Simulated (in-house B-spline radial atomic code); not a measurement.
# Bk³⁶⁺: ionisation energy by several methods

An exercise on one series of results from a longer session: the logs are not shown, and one member is left open.

Method: scalar-relativistic (X2C), several functionals, spin-polarised; spherical all-electron atom at the radial basis limit. Code: in-house B-spline radial atomic code version 1.

### What is computed

```
element       : berkelium (Z = 97)
charge        : +36
electrons     : 61
configuration : [Kr] 4d10 4f14 5s1
nucleus       : Fermi, rms radius 5.815 fm
```

The outer shells:

[Kr] 4d10 4f14 5s1
```
[Kr] core
4d [↑↓][↑↓][↑↓][↑↓][↑↓]
4f [↑↓][↑↓][↑↓][↑↓][↑↓][↑↓][↑↓]
5s [↑ ]
```

Where spins are not typed, each open shell is filled with up spins first.

The first run:

The run's settings:

```ini
Z = 97
electrons = 61.0
configuration = [Kr] 4d10 4f14 5s1
hamiltonian = x2c
method = bhandhlyp
spin_polarised = True
nucleus = fermi
rms_radius = 5.815319278795736
mass_number = 247
atomic_mass = 247.070305889
speed_of_light = 137.035999084
```

Steps of the session up to this table: BHandHLYP, a global hybrid; BLYP, a GGA; B97-1, a global hybrid; revTPSS, a meta-GGA; r2SCAN, a meta-GGA; TPSS, a meta-GGA; Hartree-Fock.

One of the session's tables, all rows but one given; the rest of the session is left out.

| method | ΔSCF (eV) |
| --- | --- |
| BLYP | ? |
| revTPSS | 1402.81 |
| r2SCAN | 1402.19 |
| TPSS | 1403.24 |
| BHandHLYP | 1401.22 |
| B97-1 | 1402.39 |
| Hartree-Fock | 1395.33 |

**Question.** Estimate the row for BLYP.

The run gave: ΔSCF (eV): 1405.30. In the column «ΔSCF (eV)» it is the highest.

Cost: 7 timed runs behind this needed 0.42 to 0.73 s of wall time each (median 0.69 s), on one thread (processor not recorded).
